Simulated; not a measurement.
**Alloy of ZnO and CdO (18 of 96 Zn sites exchanged), 192 atoms**

Wanted: the relaxed alloy cell and its gap (PBEsol).

All numbers are computed with an electronic-structure code (PAW, plane waves).

1 further run of the same task is left out (it didn't finish).

**1. The system as built**

192 atoms (78 Zn, 18 Cd, 96 O); a = 13.218 Å, b = 17.171 Å, c = 10.598 Å, α = 90.00°, β = 90.00°, γ = 90.00°. All atoms were shaken off their sites by about 0.02 Å along each axis.

The runs, in order: (2) PBEsol cell relaxation at the single k point (½, ½, ½), on 1 × NVIDIA GB200 with 8 threads of Arm Neoverse-V2.

**2. PBEsol relaxation of the cell and the positions**

in.yaml

```yaml
crystal:
  lattice:
    - [13.218475, 0.000000, 0.000000]
    - [0.000000, 17.171302, 0.000000]
    - [0.000000, 0.000000, 10.598424]
  atoms:
    - { symbol: Zn, position: [0.123516, 0.053990, 0.249800] }
    - { symbol: Zn, position: [0.000623, 0.220653, 0.247634] }
    - { symbol: Zn, position: [0.375735, 0.054685, 0.251044] }
    - { symbol: Zn, position: [0.375002, 0.053991, 0.747609] }
    - { symbol: Zn, position: [0.250883, 0.222503, 0.244484] }
    - { symbol: Zn, position: [0.246278, 0.221600, 0.746002] }
    - { symbol: Zn, position: [0.125097, 0.386433, 0.247527] }
    - { symbol: Zn, position: [0.625715, 0.055578, 0.249747] }
    - { symbol: Zn, position: [0.623899, 0.054903, 0.747218] }
    - { symbol: Zn, position: [0.496994, 0.222753, 0.248783] }
    - { symbol: Zn, position: [0.500962, 0.222697, 0.746743] }
    - { symbol: Zn, position: [0.374346, 0.389113, 0.249364] }
    - { symbol: Zn, position: [0.374641, 0.389050, 0.746001] }
    - { symbol: Zn, position: [0.250223, 0.555178, 0.750407] }
    - { symbol: Zn, position: [0.124703, 0.721637, 0.248342] }
    - { symbol: Zn, position: [0.126100, 0.721093, 0.748645] }
    - { symbol: Zn, position: [0.998576, 0.890039, 0.247906] }
    - { symbol: Zn, position: [0.998907, 0.889268, 0.750323] }
    - { symbol: Zn, position: [0.875720, 0.057118, 0.749895] }
    - { symbol: Zn, position: [0.749138, 0.222342, 0.247013] }
    - { symbol: Zn, position: [0.751072, 0.222628, 0.748735] }
    - { symbol: Zn, position: [0.622964, 0.388570, 0.749885] }
    - { symbol: Zn, position: [0.498624, 0.551976, 0.247974] }
    - { symbol: Zn, position: [0.373568, 0.722603, 0.249155] }
    - { symbol: Zn, position: [0.375561, 0.721874, 0.748108] }
    - { symbol: Zn, position: [0.250452, 0.888764, 0.245944] }
    - { symbol: Zn, position: [0.249628, 0.889423, 0.749254] }
    - { symbol: Zn, position: [0.875480, 0.387249, 0.749590] }
    - { symbol: Zn, position: [0.749799, 0.555934, 0.250335] }
    - { symbol: Zn, position: [0.751107, 0.556342, 0.749108] }
    - { symbol: Zn, position: [0.625115, 0.723168, 0.249463] }
    - { symbol: Zn, position: [0.626087, 0.721529, 0.745732] }
    - { symbol: Zn, position: [0.498478, 0.889141, 0.247887] }
    - { symbol: Zn, position: [0.499960, 0.889205, 0.750758] }
    - { symbol: Zn, position: [0.874908, 0.722796, 0.251380] }
    - { symbol: Zn, position: [0.751267, 0.889385, 0.249530] }
    - { symbol: Zn, position: [0.749646, 0.888292, 0.747965] }
    - { symbol: Zn, position: [0.002954, 0.112149, 0.500292] }
    - { symbol: Zn, position: [0.249396, 0.111002, 0.499540] }
    - { symbol: Zn, position: [0.123265, 0.277309, 0.001574] }
    - { symbol: Zn, position: [0.000996, 0.443808, 0.499169] }
    - { symbol: Zn, position: [0.000681, 0.443587, 0.996078] }
    - { symbol: Zn, position: [0.502135, 0.110880, 0.499735] }
    - { symbol: Zn, position: [0.500825, 0.107939, 0.997216] }
    - { symbol: Zn, position: [0.377484, 0.278609, 0.998635] }
    - { symbol: Zn, position: [0.249582, 0.447116, 0.496986] }
    - { symbol: Zn, position: [0.248753, 0.444003, 0.998171] }
    - { symbol: Zn, position: [0.124971, 0.609681, 0.996958] }
    - { symbol: Zn, position: [0.998909, 0.777501, 0.502374] }
    - { symbol: Zn, position: [0.000354, 0.777648, 0.998284] }
    - { symbol: Zn, position: [0.751799, 0.109948, 0.498251] }
    - { symbol: Zn, position: [0.752086, 0.109377, 0.998462] }
    - { symbol: Zn, position: [0.626977, 0.278854, 0.499888] }
    - { symbol: Zn, position: [0.499108, 0.443622, 0.498870] }
    - { symbol: Zn, position: [0.501119, 0.444967, 0.997795] }
    - { symbol: Zn, position: [0.374219, 0.611558, 0.495882] }
    - { symbol: Zn, position: [0.376800, 0.611407, 0.001055] }
    - { symbol: Zn, position: [0.251070, 0.777336, 0.498659] }
    - { symbol: Zn, position: [0.247956, 0.777951, 0.999332] }
    - { symbol: Zn, position: [0.127785, 0.943074, 0.498140] }
    - { symbol: Zn, position: [0.127053, 0.944324, 0.000534] }
    - { symbol: Zn, position: [0.875997, 0.278630, 0.499076] }
    - { symbol: Zn, position: [0.871642, 0.277249, 0.999412] }
    - { symbol: Zn, position: [0.746358, 0.444227, 0.495753] }
    - { symbol: Zn, position: [0.751554, 0.444926, 0.997983] }
    - { symbol: Zn, position: [0.620128, 0.612776, 0.502911] }
    - { symbol: Zn, position: [0.623981, 0.608979, 0.001698] }
    - { symbol: Zn, position: [0.501938, 0.777470, 0.501007] }
    - { symbol: Zn, position: [0.499404, 0.777592, 0.997652] }
    - { symbol: Zn, position: [0.375151, 0.944908, 0.502402] }
    - { symbol: Zn, position: [0.376074, 0.945788, 0.999274] }
    - { symbol: Zn, position: [0.873432, 0.609965, 0.498835] }
    - { symbol: Zn, position: [0.872581, 0.610619, 0.995608] }
    - { symbol: Zn, position: [0.751895, 0.777513, 0.495427] }
    - { symbol: Zn, position: [0.751110, 0.779670, 0.996952] }
    - { symbol: Zn, position: [0.623013, 0.945044, 0.500633] }
    - { symbol: Zn, position: [0.624899, 0.946828, 0.997261] }
    - { symbol: Zn, position: [0.875768, 0.943633, 0.999169] }
    - { symbol: Cd, position: [0.124436, 0.056181, 0.748559] }
    - { symbol: Cd, position: [0.998411, 0.223362, 0.745358] }
    - { symbol: Cd, position: [0.122977, 0.390700, 0.749476] }
    - { symbol: Cd, position: [0.001800, 0.558052, 0.246179] }
    - { symbol: Cd, position: [0.000575, 0.555879, 0.746785] }
    - { symbol: Cd, position: [0.251415, 0.555035, 0.247938] }
    - { symbol: Cd, position: [0.874971, 0.054504, 0.246639] }
    - { symbol: Cd, position: [0.626796, 0.387613, 0.250850] }
    - { symbol: Cd, position: [0.500581, 0.553888, 0.747783] }
    - { symbol: Cd, position: [0.877675, 0.391113, 0.250834] }
    - { symbol: Cd, position: [0.872502, 0.721943, 0.751697] }
    - { symbol: Cd, position: [0.000614, 0.112609, 0.997238] }
    - { symbol: Cd, position: [0.250451, 0.112212, 0.997104] }
    - { symbol: Cd, position: [0.124245, 0.279790, 0.497247] }
    - { symbol: Cd, position: [0.376732, 0.278367, 0.499441] }
    - { symbol: Cd, position: [0.125093, 0.610900, 0.497243] }
    - { symbol: Cd, position: [0.625051, 0.280633, 0.000859] }
    - { symbol: Cd, position: [0.873846, 0.942762, 0.495790] }
    - { symbol: O, position: [0.001903, 0.111340, 0.188496] }
    - { symbol: O, position: [0.002475, 0.109378, 0.688499] }
    - { symbol: O, position: [0.249311, 0.113140, 0.187062] }
    - { symbol: O, position: [0.250280, 0.112028, 0.689210] }
    - { symbol: O, position: [0.125678, 0.278260, 0.193456] }
    - { symbol: O, position: [0.125092, 0.278077, 0.689438] }
    - { symbol: O, position: [0.001047, 0.444448, 0.191062] }
    - { symbol: O, position: [0.001809, 0.443880, 0.689829] }
    - { symbol: O, position: [0.501610, 0.110858, 0.189625] }
    - { symbol: O, position: [0.501280, 0.110043, 0.691284] }
    - { symbol: O, position: [0.376565, 0.276863, 0.190852] }
    - { symbol: O, position: [0.374226, 0.277328, 0.686213] }
    - { symbol: O, position: [0.252977, 0.443775, 0.188614] }
    - { symbol: O, position: [0.250820, 0.443978, 0.690830] }
    - { symbol: O, position: [0.124379, 0.612015, 0.188733] }
    - { symbol: O, position: [0.127131, 0.611116, 0.686819] }
    - { symbol: O, position: [0.001937, 0.775683, 0.186857] }
    - { symbol: O, position: [0.998480, 0.779965, 0.688083] }
    - { symbol: O, position: [0.752775, 0.110701, 0.188494] }
    - { symbol: O, position: [0.753167, 0.110158, 0.687271] }
    - { symbol: O, position: [0.625585, 0.278875, 0.190095] }
    - { symbol: O, position: [0.624480, 0.276352, 0.691909] }
    - { symbol: O, position: [0.498916, 0.444067, 0.189086] }
    - { symbol: O, position: [0.500055, 0.444593, 0.687965] }
    - { symbol: O, position: [0.375731, 0.610201, 0.189192] }
    - { symbol: O, position: [0.374605, 0.611823, 0.693052] }
    - { symbol: O, position: [0.248912, 0.777977, 0.188325] }
    - { symbol: O, position: [0.250469, 0.780536, 0.688684] }
    - { symbol: O, position: [0.124033, 0.944867, 0.190110] }
    - { symbol: O, position: [0.125389, 0.944933, 0.686584] }
    - { symbol: O, position: [0.874403, 0.279242, 0.189634] }
    - { symbol: O, position: [0.875838, 0.277978, 0.689428] }
    - { symbol: O, position: [0.749821, 0.444208, 0.189820] }
    - { symbol: O, position: [0.748371, 0.443570, 0.686210] }
    - { symbol: O, position: [0.624938, 0.611261, 0.187538] }
    - { symbol: O, position: [0.624610, 0.610495, 0.688857] }
    - { symbol: O, position: [0.500626, 0.777446, 0.190684] }
    - { symbol: O, position: [0.498182, 0.777576, 0.690066] }
    - { symbol: O, position: [0.375169, 0.944186, 0.189943] }
    - { symbol: O, position: [0.374014, 0.942497, 0.690900] }
    - { symbol: O, position: [0.872987, 0.610773, 0.188414] }
    - { symbol: O, position: [0.877703, 0.610597, 0.689003] }
    - { symbol: O, position: [0.750824, 0.778800, 0.189701] }
    - { symbol: O, position: [0.749493, 0.777689, 0.689553] }
    - { symbol: O, position: [0.626975, 0.944643, 0.189463] }
    - { symbol: O, position: [0.624422, 0.944552, 0.687725] }
    - { symbol: O, position: [0.872890, 0.943161, 0.189966] }
    - { symbol: O, position: [0.874009, 0.944407, 0.686366] }
    - { symbol: O, position: [0.125790, 0.055638, 0.439148] }
    - { symbol: O, position: [0.122018, 0.056823, 0.938880] }
    - { symbol: O, position: [0.999619, 0.223083, 0.439063] }
    - { symbol: O, position: [0.001760, 0.222445, 0.937728] }
    - { symbol: O, position: [0.375201, 0.056867, 0.436299] }
    - { symbol: O, position: [0.375172, 0.053099, 0.934633] }
    - { symbol: O, position: [0.250926, 0.221874, 0.442742] }
    - { symbol: O, position: [0.247189, 0.223121, 0.937825] }
    - { symbol: O, position: [0.124286, 0.387763, 0.441583] }
    - { symbol: O, position: [0.126810, 0.388323, 0.938429] }
    - { symbol: O, position: [0.000332, 0.552958, 0.439490] }
    - { symbol: O, position: [0.997131, 0.555096, 0.935808] }
    - { symbol: O, position: [0.626492, 0.054994, 0.438536] }
    - { symbol: O, position: [0.625194, 0.055764, 0.940737] }
    - { symbol: O, position: [0.499691, 0.221473, 0.440653] }
    - { symbol: O, position: [0.501846, 0.219538, 0.936339] }
    - { symbol: O, position: [0.377839, 0.389333, 0.438784] }
    - { symbol: O, position: [0.375230, 0.390843, 0.941006] }
    - { symbol: O, position: [0.248781, 0.556284, 0.438753] }
    - { symbol: O, position: [0.249376, 0.554154, 0.940862] }
    - { symbol: O, position: [0.124281, 0.722201, 0.434202] }
    - { symbol: O, position: [0.126787, 0.723049, 0.940767] }
    - { symbol: O, position: [0.998757, 0.888930, 0.440541] }
    - { symbol: O, position: [0.997046, 0.890915, 0.939920] }
    - { symbol: O, position: [0.875973, 0.054909, 0.439928] }
    - { symbol: O, position: [0.876155, 0.054345, 0.938653] }
    - { symbol: O, position: [0.750301, 0.219940, 0.437426] }
    - { symbol: O, position: [0.749441, 0.222011, 0.940594] }
    - { symbol: O, position: [0.626437, 0.389225, 0.438275] }
    - { symbol: O, position: [0.623743, 0.388195, 0.940062] }
    - { symbol: O, position: [0.499996, 0.554793, 0.438656] }
    - { symbol: O, position: [0.500748, 0.553484, 0.938136] }
    - { symbol: O, position: [0.376356, 0.723093, 0.440161] }
    - { symbol: O, position: [0.378299, 0.721266, 0.939239] }
    - { symbol: O, position: [0.248522, 0.890144, 0.436422] }
    - { symbol: O, position: [0.250666, 0.889852, 0.937314] }
    - { symbol: O, position: [0.874805, 0.390823, 0.440266] }
    - { symbol: O, position: [0.874835, 0.389547, 0.939439] }
    - { symbol: O, position: [0.750926, 0.557265, 0.439382] }
    - { symbol: O, position: [0.749908, 0.556039, 0.940262] }
    - { symbol: O, position: [0.626958, 0.723850, 0.439483] }
    - { symbol: O, position: [0.625705, 0.722866, 0.938946] }
    - { symbol: O, position: [0.501872, 0.889351, 0.439771] }
    - { symbol: O, position: [0.498433, 0.890174, 0.939370] }
    - { symbol: O, position: [0.876176, 0.722163, 0.439590] }
    - { symbol: O, position: [0.875521, 0.723402, 0.940208] }
    - { symbol: O, position: [0.751443, 0.889557, 0.438208] }
    - { symbol: O, position: [0.752490, 0.888197, 0.937611] }
kpoints:
  mp_grid: { grid: [1, 1, 1], shift: [0.5, 0.5, 0.5] }
hamiltonian:
  xc: pbesol
scf:
  occupations: { method: fermi_dirac, width: 0.01 }
relax:
  f_tol: 0.03
  max_steps: 80
  escape_saddle: false
  adjacent_minimum: "off"
  cell: { fix: [alpha, beta, gamma] }
output:
  forces: true
  eigenvalues: true
  populations: true
```

On the command line:

```console
$ dft run in.yaml --threads 8 --pin off --max-ram 118750MiB --runs-dir r --events-out ev --progress --plain --backend cuda --devices 0, --max-vram 170GiB
```

The log of this run was not kept. Its report gave:

```tsv
item	value
plane waves	46863
k points	1
bands	1128
electrons	1872
SCF iterations of the last step	6
free energy (eV)	-457082.7288
E at zero smearing (eV)	-457082.7288
Fermi energy (eV)	8.657
largest force (eV/Å)	0.006 on atom 90
pressure (GPa)	-0.02
```

Wall time 10 s (1 × NVIDIA GB200 with 8 threads of Arm Neoverse-V2, shared host); peak host memory 2.7 GiB.

The walk (solves on a freshly chosen basis count as rows, and their energies jump a little):

```tsv
accepted step	energy change (eV)	largest force component (eV/Å)	SCF cycles	pressure (GPa)
1	0.000	3.940	11	2.74
2	-13.919	1.296	8	-1.25
3	-16.700	0.099	8	-0.29
4	-16.748	0.036	8	-0.01
5	-16.751	0.005	7	0.00
6	-16.710	0.005	6	-0.02
```

Largest shifts, less the median shift:

```tsv
atom	shift (Å)	dx	dy	dz
O156	0.287	0.003	0.041	0.284
O112	0.276	0.088	0.099	0.241
O121	0.269	0.154	0.216	-0.046
O153	0.264	0.033	0.260	-0.029
O144	0.263	-0.003	-0.096	0.245
O129	0.263	-0.031	0.214	-0.150
O140	0.262	-0.185	0.146	-0.116
O127	0.261	-0.049	-0.254	-0.035
```

|  | before | after | change |
| --- | --- | --- | --- |
| a (Å) | 13.218 | 13.177 | -0.32 % |
| b (Å) | 17.171 | 17.146 | -0.15 % |
| c (Å) | 10.598 | 10.607 | +0.08 % |
| volume (Å³/atom) | 12.529 | 12.481 | -0.38 % |

Bonds in the relaxed cell, counted within a distance cut:

```tsv
pair	count	mean (Å)	spread (Å)	least	most
Cd–O	72	2.169	0.011	2.147	2.206
O–Zn	312	1.977	0.015	1.931	2.017
```

At the single k point (½, ½, ½) the filled levels end at 7.555 eV and the empty ones begin at 9.756 eV, a spacing of 2.20 eV.

**3. What came out**

```
             level        time  top filled to lowest empty (eV)
PBEsol, relaxation  10 s (GPU)                             2.20
```

```
     quantity                                                                         value
   relaxation                                             6 recorded steps, 16.71 eV gained
largest shift                                                                 0.29 Å (O156)
 relaxed cell  a = 13.177 Å, b = 17.146 Å, c = 10.607 Å, α = 90.00°, β = 90.00°, γ = 90.00°
   mean bonds                                                      Cd–O 2.169, O–Zn 1.977 Å
```

**What this shows.** Relaxation gains 16.71 eV, with shifts up to 0.29 Å (O156), while the volume changes by -0.4 %. The mean lengths of the listed bonds run from O–Zn 1.98 Å to Cd–O 2.17 Å. With one k point the spacing samples only the states that fold onto it, so it can exceed the gap over the zone.
